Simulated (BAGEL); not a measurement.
**UHF/3-21G (density fitting with qzvpp-jkfit) run of C2H5AlF (SMILES [CH2][Al]([CH3])[F])**

What is the energy change on altering one bond length of C2H5AlF at UHF/3-21G (density fitting with qzvpp-jkfit)? 

Program for the calculation: BAGEL 1.2.2.

### 1 The molecule

C2H5AlF has 9 atoms, charge 0, and is taken as a doublet. As SMILES, `[CH2][Al]([CH3])[F]`. Geometry: relaxed at PBE0-D4/def2-TZVP. This is one conformer, not always the lowest.

Bond lengths: C1–Al2 1.918 Å, Al2–C3 1.939 Å, Al2–F4 1.657 Å, C1–H5 1.088 Å, C1–H6 1.089 Å, C3–H7 1.094 Å, C3–H8 1.094 Å, C3–H9 1.093 Å. Some angles: C1–Al2–C3 125.9°, C1–Al2–F4 116.2°, C3–Al2–F4 117.9°, Al2–C1–H5 124.0°, Al2–C1–H6 123.9°, Al2–C3–H7 111.0°, Al2–C3–H8 110.9°, Al2–C3–H9 112.4°, H5–C1–H6 112.2°, H7–C3–H8 106.5°.

### 2 The energy at UHF/3-21G (density fitting with qzvpp-jkfit)

File calc.json:

```json
{ "bagel": [

{
  "title": "molecule",
  "basis": "3-21g",
  "df_basis": "qzvpp-jkfit",
  "angstrom": true,
  "geometry": [
    { "atom": "C", "xyz": [      -0.686400,       1.587500,      -0.820000 ] },
    { "atom": "Al", "xyz": [      -0.112800,      -0.228700,      -0.596500 ] },
    { "atom": "C", "xyz": [       0.607100,      -1.002300,       1.029300 ] },
    { "atom": "F", "xyz": [      -0.253200,      -1.209400,      -1.924700 ] },
    { "atom": "H", "xyz": [      -1.086800,       1.989200,      -1.748800 ] },
    { "atom": "H", "xyz": [      -0.649000,       2.336800,      -0.031000 ] },
    { "atom": "H", "xyz": [      -0.009300,      -1.839800,       1.370600 ] },
    { "atom": "H", "xyz": [       1.611200,      -1.403400,       0.860100 ] },
    { "atom": "H", "xyz": [       0.667900,      -0.276300,       1.843700 ] }
  ]
},

{ "title": "uhf", "charge": 0, "nopen": 1 },

{ "title": "print", "file": "orbitals.molden", "orbitals": true }

]}
```

Launch:

```bash
$ BAGEL_NUM_THREADS=1 BAGEL calc.json > calc.out
```

The log of the run:

```text
* using 1 threads per process

  ===============================================================
  ===============================================================

  *** Geometry ***

  { "atom" : "C", "xyz" : [     -1.297108,      2.999940,     -1.549575 ] },
  { "atom" : "Al", "xyz" : [     -0.213161,     -0.432180,     -1.127222 ] },
  { "atom" : "C", "xyz" : [      1.147253,     -1.894072,      1.945095 ] },
  { "atom" : "F", "xyz" : [     -0.478479,     -2.285435,     -3.637156 ] },
  { "atom" : "H", "xyz" : [     -2.053754,      3.759043,     -3.304753 ] },
  { "atom" : "H", "xyz" : [     -1.226432,      4.415912,     -0.058582 ] },
  { "atom" : "H", "xyz" : [     -0.017574,     -3.476718,      2.590059 ] },
  { "atom" : "H", "xyz" : [      3.044727,     -2.652042,      1.625353 ] },
  { "atom" : "H", "xyz" : [      1.262148,     -0.522131,      3.484088 ] },

  Number of auxiliary basis functions:      445

  Since a DF basis is specified, we compute 2- and 3-index integrals:
    o Being stored without compression. Storage requirement is 0.009 GB

  Number of basis functions:       50
  Number of electrons      :       39

    * METHOD: MOLECULE                             0.15

  *** Open-shell HF ***

  === Nuclear Repulsion ===
   144.7222073237

      * DIIS with orbital gradients will be used.

  === UHF iteration (3-21g) ===
      0       -417.62774146          0.05252809           0.05
      1       -417.73769799          0.02723434           0.05
      2       -417.76112595          0.01537289           0.05
      3       -417.77128142          0.00087893           0.05
      4       -417.77145776          0.00029962           0.05
      5       -417.77150812          0.00008755           0.05
      6       -417.77153441          0.00004214           0.05
      7       -417.77154222          0.00001536           0.05
      8       -417.77154348          0.00000701           0.05
      9       -417.77154375          0.00000157           0.05
     10       -417.77154376          0.00000066           0.05
     11       -417.77154376          0.00000022           0.05
     12       -417.77154376          0.00000008           0.05
     13       -417.77154376          0.00000003           0.05
     14       -417.77154376          0.00000001           0.05
     15       -417.77154376          0.00000001           0.05
    * SCF iteration converged.

    * S^2 (UHF) is 0.7590

    * Permanent dipole moment:
           (   -0.061715,    -0.512101,    -0.656909) a.u.

    * METHOD: UHF                                  0.94

    * METHOD: PRINT                                0.01

  ===============================================================
```

It took 1.2 s on 1 thread of Arm Neoverse V1, shared host.

### 3 The distorted shape at the same level

File input.json:

```json
{ "bagel" : [

{
  "title" : "molecule",
  "basis" : "3-21g",
  "df_basis" : "qzvpp-jkfit",
  "angstrom" : true,
  "geometry" : [
    { "atom" : "C", "xyz" : [   -0.665343,    1.734585,   -0.620796 ] },
    { "atom" : "Al", "xyz" : [   -0.091743,   -0.081615,   -0.397296 ] },
    { "atom" : "C", "xyz" : [    0.628157,   -0.855215,    1.228504 ] },
    { "atom" : "F", "xyz" : [   -0.253200,   -1.209400,   -1.924700 ] },
    { "atom" : "H", "xyz" : [   -1.065743,    2.136285,   -1.549596 ] },
    { "atom" : "H", "xyz" : [   -0.627943,    2.483885,    0.168204 ] },
    { "atom" : "H", "xyz" : [    0.011757,   -1.692715,    1.569804 ] },
    { "atom" : "H", "xyz" : [    1.632257,   -1.256315,    1.059304 ] },
    { "atom" : "H", "xyz" : [    0.688957,   -0.129215,    2.042904 ] }
  ]
},
{ "title" : "uhf", "nopen" : 1 },
{ "title" : "print", "file" : "orbitals.molden", "orbitals" : true }

]}
```

Launch:

```bash
$ BAGEL_NUM_THREADS=1 BAGEL input.json > input.out
```

The log of the run:

```text
* using 1 threads per process

  ===============================================================
  ===============================================================

  *** Geometry ***

  { "atom" : "C", "xyz" : [     -1.257316,      3.277891,     -1.173134 ] },
  { "atom" : "Al", "xyz" : [     -0.173369,     -0.154230,     -0.750781 ] },
  { "atom" : "C", "xyz" : [      1.187045,     -1.616122,      2.321536 ] },
  { "atom" : "F", "xyz" : [     -0.478479,     -2.285435,     -3.637156 ] },
  { "atom" : "H", "xyz" : [     -2.013962,      4.036994,     -2.928312 ] },
  { "atom" : "H", "xyz" : [     -1.186640,      4.693862,      0.317859 ] },
  { "atom" : "H", "xyz" : [      0.022218,     -3.198768,      2.966500 ] },
  { "atom" : "H", "xyz" : [      3.084519,     -2.374091,      2.001794 ] },
  { "atom" : "H", "xyz" : [      1.301940,     -0.244181,      3.860529 ] },

  Number of auxiliary basis functions:      445

  Since a DF basis is specified, we compute 2- and 3-index integrals:
    o Being stored without compression. Storage requirement is 0.009 GB

  Number of basis functions:       50
  Number of electrons      :       39

    * METHOD: MOLECULE                             0.15

  *** Open-shell HF ***

  === Nuclear Repulsion ===
   138.3283543941

      * DIIS with orbital gradients will be used.

  === UHF iteration (3-21g) ===
      0       -417.58582155          0.05398807           0.05
      1       -417.70117870          0.03084053           0.05
      2       -417.73035739          0.01879196           0.05
      3       -417.74603666          0.00110734           0.05
      4       -417.74628049          0.00041107           0.05
      5       -417.74634248          0.00012902           0.05
      6       -417.74636905          0.00004507           0.05
      7       -417.74637560          0.00001774           0.05
      8       -417.74637715          0.00001150           0.05
      9       -417.74637780          0.00000438           0.05
     10       -417.74637788          0.00000162           0.05
     11       -417.74637789          0.00000045           0.05
     12       -417.74637789          0.00000015           0.05
     13       -417.74637789          0.00000007           0.05
     14       -417.74637789          0.00000003           0.05
     15       -417.74637789          0.00000001           0.06
     16       -417.74637789          0.00000001           0.05
    * SCF iteration converged.

    * S^2 (UHF) is 0.7592

    * Permanent dipole moment:
           (   -0.094058,    -0.733428,    -0.958694) a.u.

    * METHOD: UHF                                  0.98

    * METHOD: PRINT                                0.01

  ===============================================================
```

Run time: 1.3 s. Hardware: 1 thread of Arm Neoverse V1, shared host.

### 4 What came out

Level: UHF/3-21G (density fitting with qzvpp-jkfit).

```
                                                          quantity          value
                                         first shape: total energy  -417.77154 Eh
                                        first shape: dipole moment         2.12 D
                                                 first shape: ⟨S²⟩          0.759
                                     distorted shape: total energy  -417.74638 Eh
                                    distorted shape: dipole moment         3.08 D
                                             distorted shape: ⟨S²⟩          0.759
energy change with the Al2–F4 bond stretched from 1.657 to 1.906 Å       0.685 eV
```

What this shows: With the Al2–F4 bond stretched from 1.657 to 1.906 Å the energy rises by 0.68 eV (15.8 kcal/mol). The first shape isn't relaxed at this level, so the change isn't measured from a minimum.
